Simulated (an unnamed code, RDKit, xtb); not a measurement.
**C2H7BrO2Si2: which of the isomers drawn lies lowest?**

Which of a sample of isomers of C2H7BrO2Si2 is the most stable in the gas at 298.15 K, and what are its properties? The sample is small against all isomers, and the most stable one of this formula need not be in it.

Plan: many cheap relaxations first (GFN2-xTB), then density-functional screening, relaxation at B3LYP/def2-SVP, vibrations (at GFN2-xTB) and a final energy. The numbers are computed, not measured.

### 1 Possible bonding patterns

Isomers were taken from a list of plausible structures; this is a sample, not all of them. 

| label | SMILES | spin |
| --- | --- | --- |
| c006 | O[Si@@H]1CC[Si@H](Br)O1 | singlet |
| c129 | CC(=O)[SiH2]O[SiH2]Br | singlet |
| c191 | O[Si@@H]1CC[Si@@H](Br)O1 | singlet |
| c237 | C=CO[Si@H](Br)O[SiH3] | singlet |
| c367 | Br[SiH]1OC[SiH2]CO1 | singlet |
| c417 | Br[Si@@H]1C[SiH2]OCO1 | singlet |
| c596 | [SiH3]O[SiH2]O/C=C/Br | singlet |
| c691 | [SiH3]O[SiH2]O/C=C\Br | singlet |
| c780 | CC(=O)O[Si@H]([SiH3])Br | singlet |
| c883 | Br[Si@@H]1COC[SiH2]O1 | singlet |
| c899 | O=C[SiH2]O[SiH2]CBr | singlet |
| c920 | C[Si@H](C=O)O[SiH2]Br | singlet |

Candidates are built by distance geometry, with a force field where one applies, in up to four conformers (letters a to d).

### 2 Search with GFN2-xTB

All 35 starts are relaxed the same way. One of them, c883a (taken from a list of plausible isomers, embedded by distance geometry and MMFF94), in full:

Input file start.xyz:

```xyz
14
c883a
C     -0.047664    -0.203359     1.899100
C     -0.323923    -0.556245    -0.486732
Br     0.998649     2.832714     2.971641
O     -0.651835    -1.072473     0.857341
O     -0.858056     2.127487     0.475129
Si    -0.631816     1.583832     2.061798
Si    -1.000689     1.208763    -0.915719
H     -1.874458     1.741729     2.850717
H      1.048659    -0.317841     1.734766
H     -0.275194    -0.763506     2.852668
H     -0.814271    -1.246798    -1.200248
H      0.709321    -0.585908    -0.616148
H     -0.231330     1.802609    -2.051518
H     -2.464012     1.122418    -1.275408
```

The run is started by

```bash
$ xtb start.xyz --gfn 2 --opt
```

Log, cut to the lines that bear on the results:

```text
* xtb version 6.7.1
[...]
          :  # basis functions                  53          :
[...]
          :  # electrons                        42          :
[...]
          :  Hamiltonian                  GFN2-xTB          :
[...]
          :  net charge                          0          :
          :  unpaired electrons                  0          :
[...]
   *** convergence criteria satisfied after 16 iterations ***
[...]
   *** GEOMETRY OPTIMIZATION CONVERGED AFTER 12 ITERATIONS ***
[...]
   *** convergence criteria satisfied after 3 iterations ***
[...]
         ::                     SUMMARY                     ::
         :::::::::::::::::::::::::::::::::::::::::::::::::::::
         :: total energy             -23.667459230058 Eh    ::
         :: gradient norm              0.000578893878 Eh/a0 ::
         :: HOMO-LUMO gap              4.450983777441 eV    ::
         ::.................................................::
         :: SCC energy               -23.832108059863 Eh    ::
         :: -> isotropic ES            0.079286401819 Eh    ::
         :: -> anisotropic ES         -0.012186946651 Eh    ::
         :: -> anisotropic XC         -0.027350688332 Eh    ::
         :: -> dispersion             -0.012681374506 Eh    ::
         :: repulsion energy           0.164648829805 Eh    ::
         :: add. restraining           0.000000000000 Eh    ::
         :: total charge              -0.000000000000 e     ::
         :::::::::::::::::::::::::::::::::::::::::::::::::::::
[...]
        21        2.0000           -0.3819211             -10.3926 (HOMO)
        22                         -0.2183505              -5.9416 (LUMO)
[...]
     #   Z          covCN         q      C6AA      α(0)
     1   6          3.590    -0.012    21.461     6.714
     2   6          3.587    -0.026    21.724     6.758
     3  35          0.830    -0.177   189.681    22.205
     4   8          1.707    -0.351    19.900     6.023
     5   8          1.540    -0.461    22.160     6.350
     6  14          3.620     0.584    95.794    18.783
     7  14          3.704     0.547    96.018    18.765
     8   1          0.922    -0.066     4.499     3.317
     9   1          0.923     0.020     2.733     2.585
    10   1          0.924     0.031     2.576     2.510
    11   1          0.924     0.033     2.543     2.494
    12   1          0.923     0.015     2.809     2.621
    13   1          0.920    -0.069     4.581     3.347
    14   1          0.920    -0.069     4.577     3.346
[...]
     #   Z sym  total        # sym  WBO       # sym  WBO       # sym  WBO
 ---------------------------------------------------------------------------
     1   6      3.931 --     4      0.997    10      0.983     9      0.971
                             6      0.842
     2   6      3.920 --     4      0.988    11      0.982    12      0.974
                             7      0.866
     3  35      1.250 --     6      1.111
     4   8      2.074 --     1      0.997     2      0.988
     5   8      2.314 --     6      1.100     7      1.033
     6  14      3.954 --     3      1.111     5      1.100     8      0.865
                             1      0.842
     7  14      3.722 --     5      1.033    14      0.885    13      0.884
                             2      0.866
     8   1      0.996 --     6      0.865
     9   1      1.000 --     1      0.971
[...]
molecular dipole:
                 x           y           z       tot (Debye)
 q only:       -0.157       0.110      -0.444
   full:       -1.296      -1.241      -1.044       5.278
molecular quadrupole (traceless):
[...]
          | TOTAL ENERGY              -23.667459230058 Eh   |
          | GRADIENT NORM               0.000578893878 Eh/α |
          | HOMO-LUMO GAP               4.450983777441 eV   |
           -------------------------------------------------
[...]
```

### 3 What the search left

35 of the 35 relaxations converged; 3 ended on a minimum already found. 32 distinct structures remain, the lowest 22 here:

| label | start | SMILES after | spin | energy (kcal/mol) |
| --- | --- | --- | --- | --- |
| c191b | drawn | O[Si@@H]1CC[Si@@H](Br)O1 | singlet | 0.0 |
| c006a | drawn | O[Si@@H]1CC[Si@H](Br)O1 | singlet | 0.7 |
| c191a | drawn | O[Si@@H]1CC[Si@@H](Br)O1 | singlet | 0.7 |
| c237c | drawn | C=CO[Si@H](Br)O[SiH3] | singlet | 6.3 |
| c237a | drawn | C=CO[Si@H](Br)O[SiH3] | singlet | 6.3 |
| c237d | drawn | C=CO[Si@H](Br)O[SiH3] | singlet | 6.3 |
| c237b | drawn | C=CO[Si@H](Br)O[SiH3] | singlet | 6.5 |
| c417b | drawn | Br[Si@@H]1C[SiH2]OCO1 | singlet | 25.2 |
| c417a | drawn | Br[Si@@H]1C[SiH2]OCO1 | singlet | 25.2 |
| c129a | drawn | CC(=O)[SiH2]O[SiH2]Br | singlet | 32.7 |
| c596d | drawn | [SiH3]O[SiH2]O/C=C/Br | singlet | 34.1 |
| c129b | drawn | CC(=O)[SiH2]O[SiH2]Br | singlet | 34.4 |
| c596b | drawn | [SiH3]O[SiH2]O/C=C/Br | singlet | 35.2 |
| c596a | drawn | [SiH3]O[SiH2]O/C=C/Br | singlet | 35.2 |
| c596c | drawn | [SiH3]O[SiH2]O/C=C/Br | singlet | 35.2 |
| c129d | drawn | CC(=O)[SiH2]O[SiH2]Br | singlet | 35.5 |
| c129c | drawn | CC(=O)[SiH2]O[SiH2]Br | singlet | 35.7 |
| c883a | drawn | Br[Si@@H]1COC[SiH2]O1 | singlet | 36.4 |
| c691c | drawn | [SiH3]O[SiH2]O/C=C\Br | singlet | 36.4 |
| c691a | drawn | [SiH3]O[SiH2]O/C=C\Br | singlet | 36.6 |
| c691b | drawn | [SiH3]O[SiH2]O/C=C\Br | singlet | 36.7 |
| c883b | drawn | Br[Si@@H]1COC[SiH2]O1 | singlet | 37.2 |

### 4 Second filter: single points

A choice of the minima (the low ones first, few conformers of a pattern, up to a cap) and the lowest that fell apart get a single point at r2SCAN-D4/def2-SVP on the tight-binding geometry, and one at HF/STO-3G for comparison. The lowest singlets are also tried as triplets at the same geometry (label ending in t). The first, c191b:

Input file input.yaml:

```yaml
crystal:
  periodic: [false, false, false]
  atoms:
    - symbol: C
      position_ang: [-1.083102, 0.377421, -0.448766]
    - symbol: C
      position_ang: [0.396928, 0.783685, -0.525617]
    - symbol: Br
      position_ang: [2.347651, 2.260823, 1.827206]
    - symbol: O
      position_ang: [-2.623682, -0.529859, 1.784912]
    - symbol: O
      position_ang: [-0.234469, 0.609834, 2.112197]
    - symbol: Si
      position_ang: [-1.680482, 0.698220, 1.325403]
    - symbol: Si
      position_ang: [1.114351, 0.545513, 1.215315]
    - symbol: H
      position_ang: [-2.771753, -0.711525, 2.709894]
    - symbol: H
      position_ang: [-2.206587, 2.014020, 1.648033]
    - symbol: H
      position_ang: [-1.663296, 0.895062, -1.211427]
    - symbol: H
      position_ang: [-1.179204, -0.690392, -0.659159]
    - symbol: H
      position_ang: [0.919818, 0.223329, -1.301372]
    - symbol: H
      position_ang: [0.468740, 1.838239, -0.806813]
    - symbol: H
      position_ang: [1.819913, -0.678811, 1.538583]
basis:
  gaussian:
    orbitals: def2-SVP
total_charge: 0
hamiltonian:
  xc: r2scan
  dispersion: d4
scf:
  lower_state_search: "off"
```

The run is started by

```bash
$ dft run input.yaml --threads 4 --pin off --max-ram 7830MiB --events-out events.jsonl --progress --plain --runs-dir runs
```

Log, cut to the lines that bear on the results:

```text
Warning: RAYON_NUM_THREADS=4 ignored (pool sized by the plan → 4); use --threads N
Functional definition: r2SCAN
  name "r2SCAN"
[...]
1745 factors; their error is unknown
[...]
mean field -92065.76527787 eV, -3383.3544695448 hartree, gradient 3.0e-6 eV, S^2 0.000000; 0 other end points of the search recorded, 0 dependent functions left out
reference -92065.76528935 eV, -3383.3544699665 hartree; 49, 49 occupied and 110, 110 virtual orbitals, 1745 factors
Total energy: -92065.87654736 eV, -3383.3585586231 hartree
Checks for a lower state left out: stability, starts, cluster_reference, orbital_swaps, neighbouring_geometries, increment
```

It took 3.3 s on 4 threads of Arm Neoverse V1, shared host; peak memory 0.24 GiB.

Relative energies in kcal/mol, each column from its lowest structure that stays in one piece:

| label | SMILES | spin | GFN2-xTB | HF/STO-3G | r2SCAN-D4/def2-SVP |
| --- | --- | --- | --- | --- | --- |
| c191a | O[Si@@H]1CC[Si@@H](Br)O1 | singlet | 0.7 | 0.0 | 0.0 |
| c006a | O[Si@@H]1CC[Si@H](Br)O1 | singlet | 0.7 | 1.3 | 1.0 |
| c191b | O[Si@@H]1CC[Si@@H](Br)O1 | singlet | 0.0 | 0.7 | 1.2 |
| c237a | C=CO[Si@H](Br)O[SiH3] | singlet | 6.3 | 55.5 | 40.0 |
| c237c | C=CO[Si@H](Br)O[SiH3] | singlet | 6.3 | 55.7 | 40.0 |
| c417b | Br[Si@@H]1C[SiH2]OCO1 | singlet | 25.2 | 20.4 | 42.6 |
| c417a | Br[Si@@H]1C[SiH2]OCO1 | singlet | 25.2 | 20.4 | 42.6 |
| c191at | O[Si@@H]1CC[Si@@H](Br)O1 | triplet | – | – | 157.3 |

Measured from c191a, GFN2-xTB misplaces c237c by 35 kcal/mol against r2SCAN-D4/def2-SVP, so minima dropped on its energies alone could hide the lowest isomer.

### 5 Relaxing the best candidates

3 candidates are relaxed at B3LYP/def2-SVP (chosen among the lowest in one piece, one conformer a pattern). The first, c191a:

Input file input.yaml:

```yaml
basis:
  gaussian:
    orbitals: def2-SVP
crystal:
  periodic: [false, false, false]
  atoms:
    - {symbol: C, position_ang: [-0.248033, 1.860687, 2.339647]}
    - {symbol: C, position_ang: [0.573037, 2.128008, 1.063352]}
    - {symbol: Br, position_ang: [2.696416, -0.505741, 0.904566]}
    - {symbol: O, position_ang: [-2.734772, 0.655527, 1.582136]}
    - {symbol: O, position_ang: [-0.396556, -0.400815, 0.835441]}
    - {symbol: Si, position_ang: [-1.248114, 0.263712, 2.082181]}
    - {symbol: Si, position_ang: [0.835770, 0.449722, 0.215568]}
    - {symbol: H, position_ang: [-3.287064, 0.021624, 1.132025]}
    - {symbol: H, position_ang: [-1.207312, -0.749539, 3.120821]}
    - {symbol: H, position_ang: [-0.864854, 2.722793, 2.589303]}
    - {symbol: H, position_ang: [0.434815, 1.715323, 3.179250]}
    - {symbol: H, position_ang: [1.492907, 2.667065, 1.294241]}
    - {symbol: H, position_ang: [-0.001719, 2.767292, 0.390329]}
    - {symbol: H, position_ang: [0.755460, 0.338293, -1.224785]}
relax:
  f_tol: 0.006
hamiltonian:
  xc: {name: B3LYP}
scf:
  lower_state_search: off
```

The run is started by

```bash
$ dft run input.yaml --threads 4 --pin off --max-ram 7830MiB --events-out events.jsonl --progress --plain --runs-dir runs
```

Log, cut to the lines that bear on the results:

```text
Warning: RAYON_NUM_THREADS=4 ignored (pool sized by the plan → 4); use --threads N
[...]
Functional definition: B3LYP
  name "B3LYP"
[...]
1656 factors; integrals over basis functions are off by at most 5.9e-4 eV
[...]
mean field -92072.29012507 eV, -3383.5942532565 hartree, gradient 1.4e-6 eV, S^2 0.000000; 0 other end points of the search recorded, 0 dependent functions left out
[...]
reference -92072.29042081 eV, -3383.5942641248 hartree; 49, 49 occupied and 110, 110 virtual orbitals, 1656 factors
relax step   1: F+E_penalty+E_count = -92072.29012507 eV  Δ(F+E_penalty+E_count) = +0.000e0 eV  max|allowed force component| = 1.214e0 eV/Å  Δτ_max = 0.0000 Å  (16 SCF iters, accepted)
[...]
relax step   3: F+E_penalty+E_count = -92072.52399411 eV  Δ(F+E_penalty+E_count) = -4.089e-2 eV  max|allowed force component| = 1.980e-1 eV/Å  Δτ_max = 0.0674 Å  (19 SCF iters, accepted)
[...]
Atom 5 at    -1.272977     0.274005     2.049779 Å, force    -0.002040     0.000968     0.000631 eV/Å
Atom 6 at     0.900707     0.440114     0.216631 Å, force    -0.002228     0.001360    -0.001526 eV/Å
Atom 7 at    -3.419865     0.033049     1.324770 Å, force    -0.000467    -0.000079    -0.000608 eV/Å
Atom 8 at    -1.412247    -0.680074     3.179792 Å, force     0.000374     0.000486    -0.000741 eV/Å
Atom 9 at    -0.836927     2.686164     2.667435 Å, force    -0.000059     0.000638    -0.000499 eV/Å
Atom 10 at     0.468326     1.604144     3.176486 Å, force     0.000681    -0.000065    -0.000857 eV/Å
Atom 11 at     1.470769     2.707455     1.223574 Å, force     0.000580    -0.000160     0.000416 eV/Å
Atom 12 at    -0.064436     2.691030     0.340529 Å, force     0.000390    -0.000550     0.000700 eV/Å
Atom 13 at     0.900971     0.411390    -1.264849 Å, force    -0.000455    -0.000196    -0.000224 eV/Å
Dipole moment:    -0.365333     0.219754     0.073532 e Å
Checks for a lower state left out: stability, starts, cluster_reference, orbital_swaps, neighbouring_geometries, increment
```

Wall time 33 s (4 threads of Arm Neoverse V1, shared host); peak memory 0.48 GiB.

Energy change by step (eV): 0.0000, -0.1930, -0.2339, -0.2394, -0.2451, -0.2460, -0.2481, -0.2482, -0.2483.

After the run. Bond lengths: C1–C2 1.557 Å, C1–Si6 1.889 Å, O4–Si6 1.662 Å, O5–Si6 1.689 Å, C2–Si7 1.896 Å, Br3–Si7 2.251 Å, O5–Si7 1.672 Å, O4–H8 0.965 Å, Si6–H9 1.485 Å, C1–H10 1.102 Å, C1–H11 1.104 Å, C2–H12 1.101 Å, C2–H13 1.105 Å, Si7–H14 1.482 Å. Some angles: C1–C2–Si7 107.0°, C2–C1–Si6 107.5°, C1–Si6–O4 109.1°, C1–Si6–O5 100.2°, O4–Si6–O5 111.4°, Si6–O5–Si7 115.8°, C2–Si7–Br3 111.8°, C2–Si7–O5 100.5°, Br3–Si7–O5 110.2°, C1–C2–H12 112.6°.

### 6 Ranking at B3LYP/def2-SVP

| label | spin | r2SCAN-D4/def2-SVP (kcal/mol) | B3LYP/def2-SVP, relaxed (kcal/mol) | time |
| --- | --- | --- | --- | --- |
| c191a | singlet | 0.0 | 0.0 | 33 s |
| c006a | singlet | 1.0 | 0.6 | 45 s |
| c237a | singlet | 40.0 | 32.0 | 68 s |

c191a: Bond lengths: C1–C2 1.557 Å, C1–Si6 1.889 Å, O4–Si6 1.662 Å, O5–Si6 1.689 Å, C2–Si7 1.896 Å, Br3–Si7 2.251 Å, O5–Si7 1.672 Å, O4–H8 0.965 Å, Si6–H9 1.485 Å, C1–H10 1.102 Å, C1–H11 1.104 Å, C2–H12 1.101 Å, C2–H13 1.105 Å, Si7–H14 1.482 Å. Some angles: C1–C2–Si7 107.0°, C2–C1–Si6 107.5°, C1–Si6–O4 109.1°, C1–Si6–O5 100.2°, O4–Si6–O5 111.4°, Si6–O5–Si7 115.8°, C2–Si7–Br3 111.8°, C2–Si7–O5 100.5°, Br3–Si7–O5 110.2°, C1–C2–H12 112.6°.

c006a: Bond lengths: C1–C2 1.559 Å, C1–Si6 1.889 Å, O4–Si6 1.661 Å, O5–Si6 1.688 Å, C2–Si7 1.900 Å, Br3–Si7 2.245 Å, O5–Si7 1.674 Å, O4–H8 0.965 Å, Si6–H9 1.486 Å, C1–H10 1.102 Å, C1–H11 1.105 Å, C2–H12 1.103 Å, C2–H13 1.102 Å, Si7–H14 1.484 Å. Some angles: C1–C2–Si7 107.5°, C2–C1–Si6 107.5°, C1–Si6–O4 109.1°, C1–Si6–O5 100.1°, O4–Si6–O5 112.1°, Si6–O5–Si7 115.9°, C2–Si7–Br3 112.2°, C2–Si7–O5 100.7°, Br3–Si7–O5 111.3°, C1–C2–H12 110.2°.

c237a: Bond lengths: C1–C2 1.333 Å, C2–O4 1.363 Å, Br3–Si6 2.244 Å, O4–Si6 1.656 Å, O5–Si6 1.631 Å, O5–Si7 1.672 Å, C1–H8 1.092 Å, C1–H9 1.091 Å, C2–H10 1.097 Å, Si6–H11 1.473 Å, Si7–H12 1.489 Å, Si7–H13 1.486 Å, Si7–H14 1.489 Å. Some angles: C1–C2–O4 122.4°, C2–O4–Si6 134.5°, Br3–Si6–O4 109.1°, Br3–Si6–O5 110.5°, O4–Si6–O5 108.5°, Si6–O5–Si7 152.6°, C1–C2–H10 122.5°, O4–C2–H10 115.1°, C2–C1–H8 121.4°, C2–C1–H9 119.6°.

### 7 Harmonic analysis of the finalists

The lowest few in one piece go on as finalists. In this search the thermal terms come from GFN2-xTB at its own nearest minimum. The first, c191a:

Input file start.xyz:

```xyz
14
c191a
C     -0.232123     1.821330     2.350951
C      0.562138     2.112346     1.043237
Br     2.871825    -0.430014     0.867280
O     -2.772901     0.728055     1.495169
O     -0.363280    -0.465043     0.833291
Si    -1.272977     0.274005     2.049779
Si     0.900707     0.440114     0.216631
H     -3.419865     0.033049     1.324770
H     -1.412247    -0.680074     3.179792
H     -0.836927     2.686164     2.667435
H      0.468326     1.604144     3.176486
H      1.470769     2.707455     1.223574
H     -0.064436     2.691030     0.340529
H      0.900971     0.411390    -1.264849
```

The run is started by

```bash
$ xtb start.xyz --gfn 2 --ohess tight
```

Log, cut to the lines that bear on the results:

```text
* xtb version 6.7.1
[...]
          :  # basis functions                  53          :
[...]
          :  # electrons                        42          :
[...]
          :  Hamiltonian                  GFN2-xTB          :
[...]
          :  net charge                          0          :
          :  unpaired electrons                  0          :
[...]
   *** convergence criteria satisfied after 16 iterations ***
[...]
   *** GEOMETRY OPTIMIZATION CONVERGED AFTER 14 ITERATIONS ***
[...]
   *** convergence criteria satisfied after 3 iterations ***
[...]
         ::                     SUMMARY                     ::
         :::::::::::::::::::::::::::::::::::::::::::::::::::::
         :: total energy             -23.724301569862 Eh    ::
         :: gradient norm              0.000216312665 Eh/a0 ::
         :: HOMO-LUMO gap              5.538205044759 eV    ::
         ::.................................................::
         :: SCC energy               -23.914123896504 Eh    ::
         :: -> isotropic ES            0.089698322648 Eh    ::
         :: -> anisotropic ES         -0.010608643966 Eh    ::
         :: -> anisotropic XC         -0.025312357729 Eh    ::
         :: -> dispersion             -0.012508741189 Eh    ::
         :: repulsion energy           0.189822326642 Eh    ::
         :: add. restraining           0.000000000000 Eh    ::
         :: total charge               0.000000000000 e     ::
         :::::::::::::::::::::::::::::::::::::::::::::::::::::
[...]
        21        2.0000           -0.4042693             -11.0007 (HOMO)
        22                         -0.2007433              -5.4625 (LUMO)
[...]
molecular dipole:
                 x           y           z       tot (Debye)
 q only:       -0.660       0.132      -0.033
   full:       -2.222       0.958      -0.505       6.283
molecular quadrupole (traceless):
[...]
          | TOTAL ENERGY              -23.724301569905 Eh   |
          | TOTAL ENTHALPY            -23.621716448179 Eh   |
          | TOTAL FREE ENERGY         -23.667952366770 Eh   |
          | GRADIENT NORM               0.000216321204 Eh/α |
[...]
```

### 8 Zero-point energy and free-energy terms

As xtb prints them, at 298.15 K, with its own treatment of low modes:

| label | SMILES | spin | lowest mode (cm⁻¹) | zero-point (kcal/mol) | G − E (kcal/mol) |
| --- | --- | --- | --- | --- | --- |
| c191a | O[Si@@H]1CC[Si@@H](Br)O1 | singlet | 45 | 57.8 | 35.4 |
| c006a | O[Si@@H]1CC[Si@H](Br)O1 | singlet | 41 | 57.8 | 35.3 |
| c237a | C=CO[Si@H](Br)O[SiH3] | singlet | 24 | 53.1 | 28.5 |

### 9 The final energy

Each finalist gets a single point at CCSD(T)/def2-SVP + MP2/def2-TZVPP - MP2/def2-SVP.

c191a, CCSD(T)/def2-SVP:

Input file input.yaml:

```yaml
crystal:
  periodic: [false, false, false]
  atoms:
    - {symbol: C, position_ang: [-0.232123, 1.821330, 2.350951]}
    - {symbol: C, position_ang: [0.562138, 2.112346, 1.043237]}
    - {symbol: Br, position_ang: [2.871825, -0.430014, 0.867280]}
    - {symbol: O, position_ang: [-2.772901, 0.728055, 1.495169]}
    - {symbol: O, position_ang: [-0.363280, -0.465043, 0.833291]}
    - {symbol: Si, position_ang: [-1.272977, 0.274005, 2.049779]}
    - {symbol: Si, position_ang: [0.900707, 0.440114, 0.216631]}
    - {symbol: H, position_ang: [-3.419865, 0.033049, 1.324770]}
    - {symbol: H, position_ang: [-1.412247, -0.680074, 3.179792]}
    - {symbol: H, position_ang: [-0.836927, 2.686164, 2.667435]}
    - {symbol: H, position_ang: [0.468326, 1.604144, 3.176486]}
    - {symbol: H, position_ang: [1.470769, 2.707455, 1.223574]}
    - {symbol: H, position_ang: [-0.064436, 2.691030, 0.340529]}
    - {symbol: H, position_ang: [0.900971, 0.411390, -1.264849]}
basis:
  gaussian: {orbitals: def2-SVP}
correlation: {method: ccsd_t, frozen_orbitals: {Br: 9, C: 1, H: 0, Si: 5, O: 1}}
```

The run is started by

```bash
$ dft run input.yaml --threads 4 --pin off --max-ram 7830MiB --events-out events.jsonl --progress --plain --runs-dir runs
```

Log, cut to the lines that bear on the results:

```text
Warning: RAYON_NUM_THREADS=4 ignored (pool sized by the plan → 4); use --threads N
Functional definition: HF
  name "HF"
[...]
1551 factors; integrals over basis functions are off by at most 1.1e-3 eV
[...]
mean field -91956.81759040 eV, -3379.3507158777 hartree, gradient 4.0e-6 eV, S^2 0.000000; 0 other end points of the search recorded, 0 dependent functions left out
23 core orbitals not correlated: weight in the atoms' cores, before any rotation towards them, 1.000 or more for the frozen orbitals, at most 0.000 for the correlated occupied ones
reference -91956.81759040 eV, -3379.3507158777 hartree; 26, 26 occupied and 110, 110 virtual orbitals, 1551 factors
second order -28.90875945 eV of doubles, -0.00000000 eV of singles
cycle   1  -29.44930663 eV  change   -5.4e-1 eV  update   1.2e-1
[...]
cycle   8  -30.28083526 eV  change    5.6e-5 eV  update   4.6e-5
perturbative correction -0.80881281 eV, -0.0297233225 hartree
Total energy: -91987.90723847 eV, -3380.4932393709 hartree
```

Run time: 54 s. Hardware: 4 threads of Arm Neoverse V1, shared host; peak memory 1.5 GiB.

(Continued in part 2 of 2.)
